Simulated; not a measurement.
# Lanthanum, hcp under r²SCAN: from relaxation to bulk modulus

The plan for lanthanum in the hcp structure: relax it, solve it on a dense k-mesh, then scale the cell to 7 volumes from 88 to 112 % of the relaxed one and try a fit of the equation of state. The start is ferromagnetic. The k-meshes are 10×10×5 for the relaxation; 16×16×9 for the dense run; 11×11×6 for the volumes.

Computed with an electronic-structure code (DFT r2SCAN, plane waves (500 eV) with PAW, scalar-relativistic; PBE-made PAW files, unless a step says otherwise).

**1. Starting point**

It takes space group P6_3/mmc (No. 194, hexagonal). The conventional cell has a = 3.754 Å, b = 3.754 Å, c = 6.131 Å, α = 90.00°, β = 90.00°, γ = 120.00°. Around La (site symmetry -6m2) lie 12 La at 3.75 Å.

Structure file:

```
CELL_PARAMETERS angstrom
3.75424 0.00000 0.00000
-1.87712 3.25126 0.00000
0.00000 0.00000 6.13067
ATOMIC_POSITIONS crystal
La 0.33333 0.66667 0.25000
La 0.66667 0.33333 0.75000
```

Starting moments (μB): +1 ×2.

**2. Relaxation of the cell**

The input, input.yaml:

```yaml
crystal:
  lattice:
    - [3.7542362609, 0.0, 0.0]
    - [-1.8771181304, 3.2512639737, 0.0]
    - [0.0, 0.0, 6.130667814]
  atoms:
    - { symbol: La, position: [0.3333333333, 0.6666666667, 0.25], spin: 1.0 }
    - { symbol: La, position: [0.6666666667, 0.3333333333, 0.75], spin: 1.0 }
hamiltonian:
  xc: r2scan
  pseudopotentials:
    kind: paw
    paw:
      La: "pseudopotentials/La.paw"
basis:
  ecutwfc: 500
  fft_grid_basis: typed
kpoints:
  mp_grid: { grid: [10, 10, 5], shift: [0, 0, 0] }
magnetization:
  spin_polarized: true
scf:
  occupations: { method: fermi_dirac, width: 0.05 }
relax:
  max_steps: 60
  f_tol: 0.01
  cell: {}
output:
  write_density: true
  write_potential: true
  elf: true
  volumetric_format: npy
```

The run is started by

```sh
$ dft run input.yaml --threads 2 --pin off --max-ram 6144MiB --backend cpu --events-out ev --progress --plain --runs-dir out
```

Standard output, cut to the lines that bear on the results:

```text
Warning: RAYON_NUM_THREADS=2 ignored (pool sized by the plan → 2); use --threads N
[...]
Pseudopotentials: kind: paw
Pseudopotential: La, paw, valence charge 11, recommended cutoff 500 eV (meta_gga), <dir>
Functional definition: r2SCAN
[...]
Crystal: 2 atoms, lattice volume = 74.831 Å³
Basis set: ecut = 500 eV, 1919 PW (Γ), exchange–correlation on 120×120×180 points (64 copies of the dense FFT grid, shifted against one another)
Bands: 16, of which v1, the nominal top of the filled ones, is band 11 counted from 1 (10 counted from 0)
Symmetry: 24 space group operations
Space group: P63/mmc (ITA 194), of the structure as read, at distance tolerance 4.2e-5 Å
Magnetic group: BNS 194.263 (UNI 1493), of the structure as read, at distance tolerance 4.2e-5 Å
k-points: 42 of 500
[...]
Starting moments: Σ|m| = 2 μB on 2 of 2 sites
[...]
SCF iter   1: F=—  HF=-12528.968116 eV  |F-HF|=—  |Δ(HF+E_count)|=         —  Δρ=2.13e-2 (↑2.13e-2 ↓8.98e-3)  dr2=6.08e-1  dr2_τ=3.99e-3  dr2_m=6.77e-2  M=1.196 μB ∫|m|=1.196 μB  β_m=0.75  ethr=2.57e-3  ⟨swp⟩=2.8  Hψ=9853  notcnv=0
[...]
spin=Collinear: Kerker preconditioning applied to the charge; magnetization (m = ρ↑ − ρ↓) channel mixes plain (no charge-response kernel on spin).
[...]
relax step   1: F+E_penalty+E_count = -12529.30755459 eV  Δ(F+E_penalty+E_count) = +0.000e0 eV  max|allowed force component| = 1.388e-17 eV/Å  Δτ_max = 0.0000 Å  P = +0.960 GPa  Ω = 74.831 Å³  (17 SCF iters, dr2 threshold 1.00e-7 eV, accepted)
[...]
Magnetization: 1.1508 μB (11.5754 up, 10.4246 down)
Absolute magnetization: 1.3990 μB (∫|ρ↑−ρ↓|, with the PAW one-centre terms)
Spin contamination: 0.1512 ħ² per cell (⟨S²⟩ above its minimum at these occupations)
Per-site moments (μB) at R_I (Å): [(0.37739202381222337, 1.5701197660397046), (0.3773920238122233, 1.5701197660397046)]
Free energy (F): -12529.317444 eV
[...]
E sigma→0 (E₀):  -12529.305585 eV
Entropy (-TS):   -0.023717 eV (-11.859 meV/atom)
Fermi energy:    10.556735 eV
[...]
--- Forces (eV/Å), atoms counted from 1 ---
  atom   1  La    -0.00000000     0.00000000     0.00000000
  atom   2  La     0.00000000    -0.00000000    -0.00000000
[...]
--- Stress (GPa, compression-positive) ---
       -0.002541      -0.000000      -0.000000
       -0.000000      -0.002541      -0.000000
       -0.000000      -0.000000       0.019839
  P = ⅓ Tr σ = 0.0049 GPa (0.049 kbar)
--- Band table (eV; the first three rows and the last of 84) ---
  k-point 0 ↑: bands = ["-23.6688", "-23.4873", "-7.6005", "-6.4522", "-6.4522", "-6.3112", "-6.2921", "-6.2921", "6.8992", "8.3189", "11.6628", "11.8089", "11.8089", "12.0844", "12.1815", "12.2136"]
[...]
--- Relaxed structure (3 steps of the walk, 3 accepted, 1 SCFs on fresh bases) ---
  F+E_penalty+E_count = -12529.31744384 eV   max|allowed force component| = 1.156e-17 eV/Å   (the final SCF, on the basis selected at the relaxed cell)
  cell:  # Å, volume = 78.1634 Å³
    - [3.806350947975042, -2.92681405887933e-11, 0.0]
    - [-1.903175473962174, 3.29639661668, 0.0]
    - [0.0, 0.0, 6.229526324959456]
  atoms:
    - { symbol: La, position: [0.3333333333333333, 0.6666666666666666, 0.25] }
    - { symbol: La, position: [0.6666666666666666, 0.33333333333333326, 0.7500000000000001] }
```

It took 52 s on 2 threads of Arm Neoverse V1, shared host; peak memory 0.63 GiB.

The walk, from the log:

| step | energy change (meV/atom) | largest force (eV/Å) | pressure (GPa) | volume (Å³/atom) |
| --- | --- | --- | --- | --- |
| 1 | 0.00 | 0.0000 | 0.96 | 37.416 |
| 2 | -3.89 | 0.0000 | 0.39 | 38.379 |
| 3 | -4.64 | 0.0000 | 0.00 | 39.082 |
| 4 | -4.94 | 0.0000 | 0.00 | 39.082 |

Steps that repeat a cell are solved on a basis chosen anew, so their changes of energy are no gain of the relaxation.

Changes in the cell that was computed:

|  | before | after | change |
| --- | --- | --- | --- |
| a (Å) | 3.754 | 3.806 | +1.4 % |
| b (Å) | 3.754 | 3.806 | +1.4 % |
| c (Å) | 6.131 | 6.230 | +1.6 % |
| volume (Å³/atom) | 37.416 | 39.082 | +4.5 % |
| shortest distance (Å) | 3.754 | 3.806 | +1.4 % |
| space group (spins left aside) | P6_3/mmc | P6_3/mmc | same |

**3. Dense single point**

The input, input.yaml:

```yaml
crystal:
  lattice:
    - [3.806350948, 0.0, 0.0]
    - [-1.903175474, 3.2963966167, 0.0]
    - [0.0, 0.0, 6.229526325]
  atoms:
    - { symbol: La, position: [0.3333333333, 0.6666666667, 0.25], spin: 0.377 }
    - { symbol: La, position: [0.6666666667, 0.3333333333, 0.75], spin: 0.377 }
hamiltonian:
  xc: r2scan
  pseudopotentials:
    kind: paw
    paw:
      La: "pseudopotentials/La.paw"
basis:
  ecutwfc: 500
  fft_grid_basis: typed
kpoints:
  mp_grid: { grid: [16, 16, 9], shift: [0, 0, 0] }
magnetization:
  spin_polarized: true
scf:
  occupations: { method: fermi_dirac, width: 0.05 }
output:
  write_density: true
  write_potential: true
  elf: true
  volumetric_format: npy
```

The run is started by

```sh
$ dft run input.yaml --threads 2 --pin off --max-ram 6144MiB --backend cpu --events-out ev --progress --plain --runs-dir out
```

Standard output:

```text
Warning: RAYON_NUM_THREADS=2 ignored (pool sized by the plan → 2); use --threads N
Engine: dft, aarch64-unknown-linux-gnu
Pseudopotentials: kind: paw
Pseudopotential: La, paw, valence charge 11, recommended cutoff 500 eV (meta_gga), <dir>
Functional definition: r2SCAN
  parameter k0 = 0.174
  parameter k1 = 0.065
  parameter a1 = 4.9479
  exchange = r2scan_x(k0 = k0, k1 = k1, a1 = a1)
  correlation = r2scan_c
Crystal: 2 atoms, lattice volume = 78.163 Å³
Basis set: ecut = 500 eV, 1973 PW (Γ), exchange–correlation on 120×120×192 points (64 copies of the dense FFT grid, shifted against one another)
Bands: 16, of which v1, the nominal top of the filled ones, is band 11 counted from 1 (10 counted from 0)
Symmetry: 24 space group operations
Space group: P63/mmc (ITA 194), of the structure as read, at distance tolerance 4.3e-5 Å
Magnetic group: BNS 194.263 (UNI 1493), of the structure as read, at distance tolerance 4.3e-5 Å
k-points: 150 of 2304
Non-local potential: La, projectors of the file, l = 0: 3, l = 1: 2, l = 2: 2, l = 3: 3
PAW form: soft (Blöchl's): semilocal exchange-correlation on the pseudo side does not see the compensation charge
PAW frozen core: La, regenerated for the run's functional (the file was generated under x = pbe(κ = 0.804, μ = 0.2195149727645171), c = pbe(β = 0.06672455060314922))
PAW one-centre angular grid: La, 974 points (default); XC on 160 Gauss nodes
Initial density: superposition of atomic densities (chi_scale 0.1, normalization cell)
Starting moments: Σ|m| = 0.754 μB on 2 of 2 sites
Initial wavefunctions: pseudopotential atomic-orbital guess
Functional: x = r2scan, c = r2scan; τ floored in thin density (d = 2e-4 eV/Å³)
iter 1 solved again at ethr=2.57e-3 eV; its pass at ethr=3.10e-3 eV (dr2=5.65e-1 eV) is discarded
SCF iter   1: F=—  HF=-12529.190140 eV  |F-HF|=—  |Δ(HF+E_count)|=         —  Δρ=1.93e-2 (↑1.93e-2 ↓6.86e-3)  dr2=6.07e-1  dr2_τ=1.61e-3  dr2_m=3.74e-2  M=0.373 μB ∫|m|=0.373 μB  β_m=0.59  ethr=2.57e-3  ⟨swp⟩=3.0  Hψ=36060  notcnv=0
Mixer restart at iter 1: flushing history
preconditioner: auto → Kerker (q_TF=auto, 2.209 Å⁻¹)  [metal: Δε(μ)=0.002 eV  Ē_g=13.123 eV  σ=0.050 eV  W_gap=0.01  n_scr=22 (ndim 8)  ℏωp=17.8 eV  f_vac=0.000  D(μ)=3.52/eV (n_scr^D=34)]
spin=Collinear: Kerker preconditioning applied to the charge; magnetization (m = ρ↑ − ρ↓) channel mixes plain (no charge-response kernel on spin).
SCF iter   2: F=—  HF=-12529.271187 eV  |F-HF|=—  |Δ(HF+E_count)|=   8.10e-2  Δρ=1.19e-2 (↑1.19e-2 ↓6.53e-3)  dr2=2.98e-1  dr2_τ=1.71e-3  dr2_m=7.05e-3  M=0.350 μB ∫|m|=0.350 μB  β_m=0.30  ethr=2.57e-3  ⟨swp⟩=3.1  Hψ=8343  notcnv=0  κ⁻¹=1.0e0(r=1)
SCF iter   3: F=—  HF=-12529.283641 eV  |F-HF|=—  |Δ(HF+E_count)|=         —  Δρ=5.00e-3 (↑1.93e-3 ↓5.00e-3)  dr2=2.06e-2  dr2_τ=3.81e-4  dr2_m=7.00e-3  M=0.256 μB ∫|m|=0.263 μB  β_m=0.57  ethr=1.35e-3  ⟨swp⟩=5.8  Hψ=12004  notcnv=0  defer=15
Mixer restart at iter 3: flushing history
SCF iter   4: F=—  HF=-12529.295747 eV  |F-HF|=—  |Δ(HF+E_count)|=   1.21e-2  Δρ=2.89e-3 (↑1.25e-3 ↓2.89e-3)  dr2=1.17e-2  dr2_τ=9.84e-5  dr2_m=1.76e-3  M=0.267 μB ∫|m|=0.277 μB  β_m=1.00  ethr=9.38e-5  ⟨swp⟩=3.9  Hψ=10173  notcnv=0  defer=10  κ⁻¹=1.0e0(r=1)
SCF iter   5: F=—  HF=-12529.301863 eV  |F-HF|=—  |Δ(HF+E_count)|=   6.12e-3  Δρ=8.42e-4 (↑8.42e-4 ↓6.38e-4)  dr2=2.39e-3  dr2_τ=3.76e-6  dr2_m=5.26e-5  M=0.304 μB ∫|m|=0.339 μB  β_m=1.00  ethr=5.31e-5  ⟨swp⟩=3.9  Hψ=10455  notcnv=0  defer=10  κ⁻¹=3.0e-2(r=2)
SCF iter   6: F=—  HF=-12529.304140 eV  |F-HF|=—  |Δ(HF+E_count)|=   2.28e-3  Δρ=6.05e-4 (↑6.05e-4 ↓4.88e-4)  dr2=5.75e-4  dr2_τ=3.91e-6  dr2_m=9.24e-5  M=0.375 μB ∫|m|=0.434 μB  β_m=1.00  ethr=1.08e-5  ⟨swp⟩=3.3  Hψ=10346  notcnv=0  defer=6  κ⁻¹=7.0e-3(r=3)
SCF iter   7: F=—  HF=-12529.305636 eV  |F-HF|=—  |Δ(HF+E_count)|=   1.50e-3  Δρ=5.53e-4 (↑5.53e-4 ↓4.30e-4)  dr2=3.09e-4  dr2_τ=4.81e-6  dr2_m=1.07e-4  M=0.438 μB ∫|m|=0.506 μB  β_m=1.00  ethr=2.61e-6  ⟨swp⟩=2.1  Hψ=8490  notcnv=0  defer=6  κ⁻¹=3.0e-3(r=4)
SCF iter   8: F=—  HF=-12529.310094 eV  |F-HF|=—  |Δ(HF+E_count)|=   4.46e-3  Δρ=4.31e-4 (↑3.95e-4 ↓4.31e-4)  dr2=8.53e-5  dr2_τ=2.37e-6  dr2_m=1.04e-4  M=0.615 μB ∫|m|=0.710 μB  β_m=1.00  ethr=1.40e-6  ⟨swp⟩=3.1  Hψ=11190  notcnv=0  defer=5  κ⁻¹=4.2e-4(r=5)
SCF iter   9: F=—  HF=-12529.310952 eV  |F-HF|=—  |Δ(HF+E_count)|=   8.58e-4  Δρ=4.31e-4 (↑3.85e-4 ↓4.31e-4)  dr2=9.20e-5  dr2_τ=2.19e-6  dr2_m=1.00e-4  M=0.647 μB ∫|m|=0.750 μB  β_m=1.00  ethr=3.88e-7  ⟨swp⟩=2.4  Hψ=8303  notcnv=0  defer=5  κ⁻¹=2.6e-5(r=6)
SCF iter  10: F=—  HF=-12529.306546 eV  |F-HF|=—  |Δ(HF+E_count)|=   4.41e-3  Δρ=4.09e-4 (↑3.93e-4 ↓4.09e-4)  dr2=7.83e-5  dr2_τ=2.03e-6  dr2_m=9.68e-5  M=0.481 μB ∫|m|=0.544 μB  β_m=1.00  ethr=3.88e-7  ⟨swp⟩=3.9  Hψ=12385  notcnv=0  defer=5  κ⁻¹=1.5e-1(r=6)
SCF iter  11: F=—  HF=-12529.313470 eV  |F-HF|=—  |Δ(HF+E_count)|=   6.92e-3  Δρ=3.82e-4 (↑3.22e-4 ↓3.82e-4)  dr2=1.01e-4  dr2_τ=6.02e-6  dr2_m=6.95e-5  M=0.740 μB ∫|m|=0.868 μB  β_m=1.00  ethr=3.56e-7  ⟨swp⟩=4.4  Hψ=15060  notcnv=0  defer=7
Mixer restart at iter 11: flushing history
SCF iter  12: F=—  HF=-12529.314362 eV  |F-HF|=—  |Δ(HF+E_count)|=   8.92e-4  Δρ=3.91e-4 (↑3.50e-4 ↓3.91e-4)  dr2=1.03e-4  dr2_τ=2.00e-6  dr2_m=7.79e-5  M=0.775 μB ∫|m|=0.910 μB  β_m=1.00  ethr=3.56e-7  ⟨swp⟩=2.8  Hψ=9508  notcnv=0  defer=5  κ⁻¹=1.0e0(r=1)
SCF iter  13: F=—  HF=-12529.314414 eV  |F-HF|=—  |Δ(HF+E_count)|=   5.28e-5  Δρ=3.90e-4 (↑3.48e-4 ↓3.90e-4)  dr2=1.03e-4  dr2_τ=1.98e-6  dr2_m=7.73e-5  M=0.777 μB ∫|m|=0.913 μB  β_m=1.00  ethr=3.56e-7  ⟨swp⟩=1.0  Hψ=4816  notcnv=0  defer=5  κ⁻¹=5.6e-4(r=2)
SCF iter  14: F=—  HF=-12529.314846 eV  |F-HF|=—  |Δ(HF+E_count)|=   4.31e-4  Δρ=3.81e-4 (↑3.34e-4 ↓3.81e-4)  dr2=1.07e-4  dr2_τ=1.81e-6  dr2_m=7.12e-5  M=0.795 μB ∫|m|=0.936 μB  β_m=1.00  ethr=3.56e-7  ⟨swp⟩=2.1  Hψ=7689  notcnv=0  defer=5  κ⁻¹=3.7e-5(r=3)
SCF iter  15: F=—  HF=-12529.317147 eV  |F-HF|=—  |Δ(HF+E_count)|=   2.30e-3  Δρ=2.70e-4 (↑2.42e-4 ↓2.70e-4)  dr2=7.29e-5  dr2_τ=1.21e-6  dr2_m=3.41e-5  M=0.903 μB ∫|m|=1.080 μB  β_m=1.00  ethr=3.56e-7  ⟨swp⟩=3.4  Hψ=11450  notcnv=0  defer=8  κ⁻¹=2.0e-5(r=4)
SCF iter  16: F=—  HF=-12529.318155 eV  |F-HF|=—  |Δ(HF+E_count)|=   1.01e-3  Δρ=1.30e-4 (↑1.30e-4 ↓8.10e-5)  dr2=2.41e-5  dr2_τ=2.37e-7  dr2_m=4.27e-6  M=1.034 μB ∫|m|=1.263 μB  β_m=1.00  ethr=3.32e-7  ⟨swp⟩=4.5  Hψ=14878  notcnv=0  defer=6  κ⁻¹=3.2e-6(r=5)
SCF iter  17: F=—  HF=-12529.318019 eV  |F-HF|=—  |Δ(HF+E_count)|=   1.36e-4  Δρ=1.43e-4 (↑1.43e-4 ↓1.32e-4)  dr2=2.72e-6  dr2_τ=5.75e-7  dr2_m=1.26e-5  M=0.969 μB ∫|m|=1.178 μB  β_m=1.00  ethr=1.09e-7  ⟨swp⟩=3.7  Hψ=11572  notcnv=0  defer=5  κ⁻¹=2.6e-6(r=6)
SCF iter  18: F=—  HF=-12529.318134 eV  |F-HF|=—  |Δ(HF+E_count)|=   1.14e-4  Δρ=1.13e-4 (↑1.13e-4 ↓6.12e-5)  dr2=1.19e-5  dr2_τ=1.29e-7  dr2_m=4.10e-6  M=1.051 μB ∫|m|=1.284 μB  β_m=1.00  ethr=1.24e-8  ⟨swp⟩=4.5  Hψ=14336  notcnv=0  defer=5  κ⁻¹=2.0e-6(r=7)
SCF iter  19: F=—  HF=-12529.318219 eV  |F-HF|=—  |Δ(HF+E_count)|=   8.49e-5  Δρ=6.27e-5 (↑6.27e-5 ↓3.42e-5)  dr2=3.94e-6  dr2_τ=4.80e-8  dr2_m=1.29e-6  M=1.038 μB ∫|m|=1.263 μB  β_m=1.00  ethr=1.24e-8  ⟨swp⟩=3.2  Hψ=9826  notcnv=0  defer=4  κ⁻¹=1.8e-6(r=8)
SCF iter  20: F=—  HF=-12529.318250 eV  |F-HF|=—  |Δ(HF+E_count)|=   3.12e-5  Δρ=1.76e-5 (↑1.76e-5 ↓1.07e-5)  dr2=6.09e-7  dr2_τ=3.74e-9  dr2_m=7.00e-8  M=1.024 μB ∫|m|=1.244 μB  β_m=1.00  ethr=1.24e-8  ⟨swp⟩=3.1  Hψ=9400  notcnv=0  defer=4  κ⁻¹=2.1e-6(r=8)
SCF iter  21: F=—  HF=-12529.318248 eV  |F-HF|=—  |Δ(HF+E_count)|=   1.38e-6  Δρ=1.87e-5 (↑1.87e-5 ↓1.19e-5)  dr2=2.34e-7  dr2_τ=5.26e-9  dr2_m=1.46e-7  M=1.026 μB ∫|m|=1.246 μB  β_m=1.00  ethr=2.77e-9  ⟨swp⟩=2.5  Hψ=8445  notcnv=0  defer=4  κ⁻¹=3.4e-5(r=8)
SCF iter  22: F=—  HF=-12529.318250 eV  |F-HF|=—  |Δ(HF+E_count)|=   1.93e-6  Δρ=7.87e-6 (↑7.87e-6 ↓4.88e-6)  dr2=4.06e-8  dr2_τ=7.98e-10  dr2_m=2.51e-8  M=1.023 μB ∫|m|=1.242 μB  β_m=1.00  ethr=1.06e-9  ⟨swp⟩=3.0  Hψ=9211  notcnv=0  defer=4  κ⁻¹=7.5e-6(r=8)
SCF iter  23: F=—  HF=-12529.318251 eV  |F-HF|=—  |Δ(HF+E_count)|=   2.89e-7  Δρ=3.93e-6 (↑3.93e-6 ↓2.67e-6)  dr2=8.83e-9  dr2_τ=2.12e-10  dr2_m=6.56e-9  M=1.022 μB ∫|m|=1.241 μB  β_m=1.00  ethr=1.84e-10  ⟨swp⟩=3.0  Hψ=9133  notcnv=0  defer=4  κ⁻¹=2.7e-6(r=8)
SCF iter  24: F=—  HF=-12529.318251 eV  |F-HF|=—  |Δ(HF+E_count)|=   1.03e-7  Δρ=6.11e-7 (↑6.11e-7 ↓5.98e-7)  dr2=2.77e-10  dr2_τ=5.91e-12  dr2_m=1.22e-10  M=1.021 μB ∫|m|=1.239 μB  β_m=1.00  ethr=4.01e-11  ⟨swp⟩=4.0  Hψ=11296  notcnv=0  defer=4  κ⁻¹=6.4e-7(r=8)
SCF iter  25: F=-12529.318251 eV  HF=-12529.318251 eV  |F-HF|=2.71e-10  |Δ(HF+E_count)|=   3.68e-9  Δρ=2.61e-7 (↑2.55e-7 ↓2.61e-7)  dr2=1.07e-10  dr2_τ=8.76e-13  dr2_m=6.12e-12  M=1.021 μB ∫|m|=1.239 μB  ethr=1.26e-12  ⟨swp⟩=3.8  Hψ=23972  notcnv=0
SCF 1 converged in 25 iterations: F = -12529.318251 eV  dr2 = 1.07e-10
at 1 of the mixer's solves, the last at iteration 10, it left a direction of its history that read negative out of its fit and stepped the other way along it
this state was not tested for a lower state beside it, because the mixer in use, unlike msr1, does not test its closes by its own steps (another_mixer; see scf.mixing.algorithm and scf.lower_state_search)
SCF converged after 25 iterations
Magnetization: 1.0210 μB (11.5105 up, 10.4895 down)
Absolute magnetization: 1.2395 μB (∫|ρ↑−ρ↓|, with the PAW one-centre terms)
Spin contamination: 0.1287 ħ² per cell (⟨S²⟩ above its minimum at these occupations)
Per-site moments (μB) at R_I (Å): [(0.3347271825332307, 1.5701197660531006), (0.33472718253323064, 1.5701197660531006)]
Free energy (F): -12529.318251 eV
Harris-Foulkes:  -12529.318251 eV  (|F-HF|=2.71e-10)
Internal energy: -12529.291933 eV  (E = F + TS)
E sigma→0 (E₀):  -12529.305092 eV
Entropy (-TS):   -0.026317 eV (-13.159 meV/atom)
Fermi energy:    10.540516 eV
--- Per-component energies (eV) ---
  E_band       = -117.560363
  E_kinetic    = 383.911602
  E_local      = -698.294523  (includes V_loc(G=0)·N_el)
  E_nonlocal   = 186.058535
  E_hartree    = 218.836791
  E_xc         = -263.179912
  E_vxc        = -319.558276  (∫ρ·V_xc dr)
  E_paw        = -10873.895338  (= ΣΔE_a)
  E_vpaw       = -123.933947  (= ΣTr[D̂ρ^β])
  E_aug_tail   = 0.000000  (compensation charges beyond the density's cutoff)
  E_vtau       = 16.582629  (kinetic-family band-sum trace: ∫τ·v_τ [+ j·A + Jᵃ·Aᵃ] dr)
  E_ewald      = -1482.866113
  E_core_change = 0.137025  (= ΣΔE_core)
  E_smearing   = -0.026317  (= −TS)
  E_closure    = 0.000000  (closes the sum)
  Σ components = -12529.318251   (vs F -12529.318251, Δ=0.00e0)
--- Band table (eV; the first three rows and the last of 300) ---
  k-point 0 ↑: bands = ["-23.6626", "-23.4825", "-7.5812", "-6.4445", "-6.4445", "-6.3005", "-6.2858", "-6.2858", "6.9268", "8.3487", "11.6742", "11.8196", "11.8196", "12.0970", "12.1850", "12.2270"]
  k-point 1 ↑: bands = ["-23.6573", "-23.4880", "-7.5467", "-6.4398", "-6.4398", "-6.3443", "-6.2907", "-6.2907", "7.0216", "8.3728", "11.5827", "11.8101", "11.8101", "12.0040", "12.0297", "12.1956"]
  k-point 2 ↑: bands = ["-23.6420", "-23.5041", "-7.4460", "-6.4680", "-6.4262", "-6.4262", "-6.3047", "-6.3047", "7.2896", "8.4299", "11.3188", "11.6828", "11.7940", "11.7940", "11.9789", "12.1146"]
  k-point 149 ↓: bands = ["-23.3153", "-23.3130", "-7.0948", "-7.0930", "-6.9022", "-6.8415", "-6.3634", "-6.3505", "9.8664", "10.0509", "10.3977", "10.4064", "11.8804", "11.9286", "12.2058", "12.2363"]
```

Run time: 77 s. Hardware: 2 threads of Arm Neoverse V1, shared host; peak memory 0.77 GiB.

Density in a lattice plane of the grid's cell (edges 3.81 and 6.23 Å, at 0.333 of the third edge), which holds La. It is the smooth density of the valence electrons, not physical close to the nuclei.

Values in e/Å³, 12 rows by 8 columns:
```
0.11 0.08 0.09 0.14 0.36 0.67 0.60 0.26
0.20 0.09 0.10 0.36 1.27 1.62 1.61 0.92
0.29 0.09 0.11 0.56 1.63 1.34 1.44 1.32
0.20 0.09 0.10 0.36 1.27 1.62 1.61 0.92
0.11 0.08 0.09 0.14 0.36 0.67 0.60 0.26
0.08 0.08 0.08 0.08 0.10 0.12 0.12 0.09
0.11 0.14 0.13 0.10 0.09 0.09 0.09 0.09
0.20 0.34 0.31 0.17 0.10 0.10 0.10 0.11
0.29 0.53 0.48 0.23 0.12 0.10 0.10 0.13
0.20 0.34 0.31 0.17 0.10 0.10 0.10 0.11
0.11 0.14 0.13 0.10 0.09 0.09 0.09 0.09
0.08 0.08 0.08 0.08 0.10 0.12 0.12 0.09
```
Columns run along the first of these edges and rows up along the second, over one cell in 8 and 12 even steps from the bottom left corner. Atoms in the plane (fractional): La at (0.67, 0.75).

Spin density (up less down) in a lattice plane of the grid's cell (edges 3.81 and 6.23 Å, at 0.333 of the third edge), which holds La.

Ten even steps from '0' (0.00 e/Å³) to '9' (0.05 e/Å³):
```
10001113566421
11111112466421
11111222344322
22222233334333
32222344455443
22222233334333
11111222344322
11111112466421
10001113566421
10000123565431
10000134666542
10000135777643
11001246888753
22222357899864
33443357999864
22222357899864
11001246888753
10000135777643
10000134666542
10000123565431
```
Columns run along the first of these edges and rows up along the second, over one cell in 14 and 20 even steps from the bottom left corner. Atoms in the plane (fractional): La at (0.67, 0.75).

(Part 1 of 2 ends here.)
